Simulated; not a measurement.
# Hs⁺ in [Hg] 5f14 6p5.5 6d5 7s2 7p0.5: an all-electron calculation

What are the levels of the hassium ion Hs+, how large are its shells, and how does its energy divide?

The numbers are computed with a radial shooting solver on a logarithmic mesh, Libxc functionals (Dirac Kohn-Sham, BLYP, spin-unpolarised, spherical densities, finite nucleus; open shells fill j = l - 1/2 first), except any that are marked as measured or tabulated.

### 1 What is computed

| Quantity | Value |
| --- | --- |
| element | hassium (Z = 108) |
| charge | +1 |
| electrons | 107 |
| configuration | [Hg] 5f14 6p5.5 6d5 7s2 7p0.5 |
| nuclear rms radius | 5.9666 fm |

In the logs a row gives level, spin channel, occupation and eigenvalue; Etot, Ekin, Encl (electron-nucleus), Eh (Hartree) and Exc are energies, all in hartree; err is the last residual, it the number of iterations.

### 2 The run

The run's settings:

```text
Z 108
configuration [Hg] 5f14 6p5.5 6d5 7s2 7p0.5 6f0 7d0
relativity Dirac
functional b88,lyp
spin unpolarised
j_filling energy
nucleus finite rms 5.9666 fm
c 137.035999084
```

The log of the run:

```text
1s1/2   1   2.0000       -6375.89700377
2s1/2   1   2.0000       -1272.87756566
2p1/2   1   2.0000       -1238.06214201
2p3/2   1   4.0000        -913.42519325
3s1/2   1   2.0000        -337.55087279
3p1/2   1   2.0000        -320.70791973
3p3/2   1   4.0000        -242.88669246
3d3/2   1   4.0000        -216.43366642
3d5/2   1   6.0000        -202.52899899
4s1/2   1   2.0000         -94.44513902
4p1/2   1   2.0000         -86.31341752
4p3/2   1   4.0000         -64.47780116
4d3/2   1   4.0000         -51.76205446
4d5/2   1   6.0000         -48.10105015
4f5/2   1   6.0000         -31.37245334
4f7/2   1   8.0000         -30.31254718
5s1/2   1   2.0000         -23.69987392
5p1/2   1   2.0000         -20.15023268
5p3/2   1   4.0000         -14.09337149
5d3/2   1   4.0000          -8.91342157
5d5/2   1   6.0000          -8.03939682
5f5/2   1   6.0000          -2.06767746
5f7/2   1   8.0000          -1.90224052
6s1/2   1   2.0000          -4.23334201
6p1/2   1   2.0000          -3.03673283
6p3/2   1   3.5000          -1.90453455
6d3/2   1   4.0000          -0.60121118
6d5/2   1   1.0000          -0.51968021
7s1/2   1   2.0000          -0.59540750
7p1/2   1   0.5000          -0.36156340
7p3/2   1   0.0000          -0.25686311
6f5/2   1   0.0000          -0.04117992
6f7/2   1   0.0000          -0.04115299
7d3/2   1   0.0000          -0.09261605
7d5/2   1   0.0000          -0.08812113
Etot -42861.94919522888
Ekin 58849.45500163042
Encl -116496.33991945931
Eh 15438.931960631573
Exc -653.9962380315687
err 1.8453774827734322e-08
it 14
```

### 3 Shells

Sizes of the orbitals, from the radial functions (bohr):

| level | occupation | energy (eV) | <r> | outermost maximum (interpolated) | 90 % within | nodes |
| --- | --- | --- | --- | --- | --- | --- |
| 1s1/2 | 2 | -173497 | 0.01052 | 0.00581 | 0.0199 | 0 |
| 2s1/2 | 2 | -34637 | 0.04319 | 0.0371 | 0.0695 | 1 |
| 2p1/2 | 2 | -33689 | 0.03386 | 0.0248 | 0.0589 | 0 |
| 2p3/2 | 4 | -24856 | 0.04654 | 0.0361 | 0.0759 | 0 |
| 3s1/2 | 2 | -9185.2 | 0.1139 | 0.106 | 0.169 | 2 |
| 3p1/2 | 2 | -8726.9 | 0.1056 | 0.0971 | 0.161 | 1 |
| 3p3/2 | 4 | -6609.3 | 0.1282 | 0.119 | 0.192 | 1 |
| 3d3/2 | 4 | -5889.5 | 0.1095 | 0.0903 | 0.171 | 0 |
| 3d5/2 | 6 | -5511.1 | 0.1158 | 0.0958 | 0.179 | 0 |
| 4s1/2 | 2 | -2570.0 | 0.2447 | 0.236 | 0.351 | 3 |
| 4p1/2 | 2 | -2348.7 | 0.2404 | 0.230 | 0.349 | 2 |
| 4p3/2 | 4 | -1754.5 | 0.2822 | 0.271 | 0.407 | 2 |
| 4d3/2 | 4 | -1408.5 | 0.2742 | 0.257 | 0.405 | 1 |
| 4d5/2 | 6 | -1308.9 | 0.2855 | 0.267 | 0.420 | 1 |
| 4f5/2 | 6 | -853.69 | 0.2655 | 0.220 | 0.405 | 0 |
| 4f7/2 | 8 | -824.85 | 0.2708 | 0.224 | 0.412 | 0 |
| 5s1/2 | 2 | -644.91 | 0.4881 | 0.472 | 0.687 | 4 |
| 5p1/2 | 2 | -548.32 | 0.4979 | 0.478 | 0.707 | 3 |
| 5p3/2 | 4 | -383.50 | 0.5823 | 0.556 | 0.826 | 3 |
| 5d3/2 | 4 | -242.55 | 0.6224 | 0.578 | 0.899 | 2 |
| 5d5/2 | 6 | -218.76 | 0.6490 | 0.601 | 0.938 | 2 |
| 6s1/2 | 2 | -115.20 | 1.027 | 0.956 | 1.45 | 5 |
| 6p1/2 | 2 | -82.634 | 1.110 | 1.01 | 1.58 | 4 |
| 5f5/2 | 6 | -56.264 | 0.7921 | 0.664 | 1.21 | 1 |
| 6p3/2 | 3.5 | -51.825 | 1.354 | 1.21 | 1.94 | 4 |
| 5f7/2 | 8 | -51.763 | 0.8126 | 0.678 | 1.24 | 1 |
| 6d3/2 | 4 | -16.360 | 1.855 | 1.51 | 2.80 | 3 |
| 7s1/2 | 2 | -16.202 | 2.586 | 2.27 | 3.74 | 6 |
| 6d5/2 | 1 | -14.141 | 1.990 | 1.60 | 3.02 | 3 |
| 7p1/2 | 0.5 | -9.839 | 3.152 | 2.68 | 4.63 | 5 |
| 7p3/2 | 0 | -6.990 | 3.948 | 3.39 | 5.78 | 5 |

Radial density 4πr²ρ:

```
r (bohr)  4πr²ρ (e/bohr)
0.000646           36.12
 0.00104           61.22
 0.00170           98.12
 0.00277           143.0
 0.00452           180.6
 0.00736           186.5
  0.0119           163.7
  0.0194           174.0
  0.0315           216.8
  0.0514           183.1
  0.0837           213.1
   0.135           166.8
   0.220           169.0
   0.359           81.32
   0.585           64.37
   0.953           28.93
    1.54           9.590
    2.51           2.839
    4.09          0.3871
```

Radial Coulomb (F) and exchange (G) integrals, eV:

```csv
integral,shells,value
F0,"7p1/2, 7p1/2",7.790
F2,"7p1/2, 7p1/2",4.236
F0,"7p1/2, 6d5/2",9.112
F2,"7p1/2, 6d5/2",3.937
G1,"7p1/2, 6d5/2",3.245
G3,"7p1/2, 6d5/2",2.220
F0,"7p1/2, 7s1/2",8.488
G1,"7p1/2, 7s1/2",5.570
F0,"7p1/2, 6d3/2",9.244
F2,"7p1/2, 6d3/2",3.773
```

X-ray form factor f at sin θ/λ (1/Å): 0.05: 105.68, 0.15: 97.47, 0.25: 87.41, 0.4: 73.95, 0.6: 59.91, 1: 42.79, 1.5: 31.31.

### 4 Summary of results

```
                        quantity                   value
                    total energy     -42861.9492 hartree
exchange-correlation share of it                  1.53 %
                            −T/E                  1.3730
          highest occupied level        7p1/2, -9.839 eV
    most extended occupied level  7p1/2, <r> = 3.15 bohr
 radius at density 0.001 e/bohr³               4.41 bohr
    maxima of the radial density                       5
```

**Reading.** 7 principal shells are occupied and 5 maxima appear in the radial density; where shells overlap, one shows as a shoulder or not at all. −T/E is 1.373: with relativity the kinetic term as defined here no longer equals −E. This is not the tabulated ground configuration, so its levels and sizes aren't those of the ground state, and no measured value stands beside it.

The run behind this needed 0.26 s of wall time on one thread (processor not recorded).
